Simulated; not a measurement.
A first try at a single point from an input written key by key of Cl₃H₃InN, SMILES [NH3+][In-]([Cl])([Cl])[Cl], using the program's Python interface.

The cells in order, each with its output:

```python
import dft as az
import numpy as np
```

```python
deck = {
    "crystal": {
        "periodic": [False, False, False],
        "atoms": [
            {"symbol": "N", "position_ang": [-0.8182, -0.2446, 0.8416]},
            {"symbol": "In", "position_ang": [0.6172, 0.1325, -0.614]},
            {"symbol": "Cl", "position_ang": [2.6066, -0.9273, 0.0564]},
            {"symbol": "Cl", "position_ang": [-0.013, -0.7534, -2.7057]},
            {"symbol": "Cl", "position_ang": [0.993, 2.4705, -0.8556]},
            {"symbol": "H", "position_ang": [-0.5658, 0.2072, 1.7489]},
            {"symbol": "H", "position_ang": [-1.0097, -1.2224, 0.9399]},
            {"symbol": "H", "position_ang": [-1.718, 0.2804, 0.5326]},
        ],
    },
    "basis": {"gaussian": {"orbitals": "def2-SVP"}},
    "correlation": {"method": "mp2"},
    "output": {"forces": "yes please"},
}
session = az.Session.from_dict(deck)
data = session.plan(threads=1).execute().report

for key in ("converged", "free_energy_ev", "reference_energy_ev", "n_frozen", "n_occupied", "n_virtual"):
    print(f"{key:22s} {data[key]}")
symbols = ["N", "In", "Cl", "Cl", "Cl", "H", "H", "H"]
print("correlation energy", round(data["free_energy_ev"] - data["reference_energy_ev"], 5), "eV")
cluster = data["correlation"].get("coupled_cluster")
if cluster:
    print("cycles", cluster["cycles"], " T1 diagnostic", round(cluster["t1_diagnostic"], 4), " largest double", round(cluster["largest_double"], 4))
state = data["mean_field"]["state"]
print(f"mean field: {state['energy']['hartree']:.7f} Ha, <S^2> = {abs(state['spin_squared']):.4f}, stability: {state.get('stability', {}).get('kind')}")
```

    Traceback (most recent call last):
      File "<cell 2>", line 19, in <module>
        session = az.Session.from_dict(deck)
    dft.RefusalError: output.forces: invalid boolean (true or false expected); given the str 'yes please'

Why does it end like this?

The fault: word for flag. The correction:

```diff
--- before
+++ after
@@
     "correlation": {"method": "mp2"},
-    "output": {"forces": "yes please"},
+    "output": {"forces": True},
 }
```

The cells in order, each with its output:

(earlier cells as before)

**Cell 2**
```python
deck = {
    "crystal": {
        "periodic": [False, False, False],
        "atoms": [
            {"symbol": "N", "position_ang": [-0.8182, -0.2446, 0.8416]},
            {"symbol": "In", "position_ang": [0.6172, 0.1325, -0.614]},
            {"symbol": "Cl", "position_ang": [2.6066, -0.9273, 0.0564]},
            {"symbol": "Cl", "position_ang": [-0.013, -0.7534, -2.7057]},
            {"symbol": "Cl", "position_ang": [0.993, 2.4705, -0.8556]},
            {"symbol": "H", "position_ang": [-0.5658, 0.2072, 1.7489]},
            {"symbol": "H", "position_ang": [-1.0097, -1.2224, 0.9399]},
            {"symbol": "H", "position_ang": [-1.718, 0.2804, 0.5326]},
        ],
    },
    "basis": {"gaussian": {"orbitals": "def2-SVP"}},
    "correlation": {"method": "mp2"},
    "output": {"forces": True},
}
session = az.Session.from_dict(deck)
data = session.plan(threads=1).execute().report

for key in ("converged", "free_energy_ev", "reference_energy_ev", "n_frozen", "n_occupied", "n_virtual"):
    print(f"{key:22s} {data[key]}")
symbols = ["N", "In", "Cl", "Cl", "Cl", "H", "H", "H"]
print("correlation energy", round(data["free_energy_ev"] - data["reference_energy_ev"], 5), "eV")
cluster = data["correlation"].get("coupled_cluster")
if cluster:
    print("cycles", cluster["cycles"], " T1 diagnostic", round(cluster["t1_diagnostic"], 4), " largest double", round(cluster["largest_double"], 4))
state = data["mean_field"]["state"]
print(f"mean field: {state['energy']['hartree']:.7f} Ha, <S^2> = {abs(state['spin_squared']):.4f}, stability: {state.get('stability', {}).get('kind')}")
```
Output:
```text
converged              True
free_energy_ev         -44198.710591918585
reference_energy_ev    -44180.71854055549
n_frozen               20
n_occupied             [21, 21]
n_virtual              [68, 68]
correlation energy -17.99205 eV
mean field: -1623.6114596 Ha, <S^2> = 0.0000, stability: minimum
```

**Cell 3**
```python
forces = np.array(data["forces_ev_ang"])
print("largest force", round(float(np.linalg.norm(forces, axis=1).max()), 4), "eV/A, rms", round(float(np.sqrt((forces ** 2).mean())), 4))
charges = data["charge_distribution"]
print("dipole moment", round(4.803205 * float(np.linalg.norm(charges["dipole_moment_e_ang"])), 3), "D")
print("Mulliken:", [(s, round(q, 3)) for s, q in zip(symbols, charges["mulliken_charges_e"])])
```
Output:
```text
largest force 4.1692 eV/A, rms 1.2645
dipole moment 9.623 D
Mulliken: [('N', -0.325), ('In', 0.73), ('Cl', -0.356), ('Cl', -0.35), ('Cl', -0.357), ('H', 0.22), ('H', 0.208), ('H', 0.23)]
```

What to keep in mind:
- Total energies depend on the basis set; only differences at equal settings carry meaning.
- The geometry is a force-field or estimated start, not a minimum of this method, and the basis set is short of its limit.
- def2 sets replace the cores of elements past krypton by effective core potentials.
- The whole script took 6.4 s on 1 thread of Arm Neoverse V2 (shared host), peak memory 0.33 GiB.
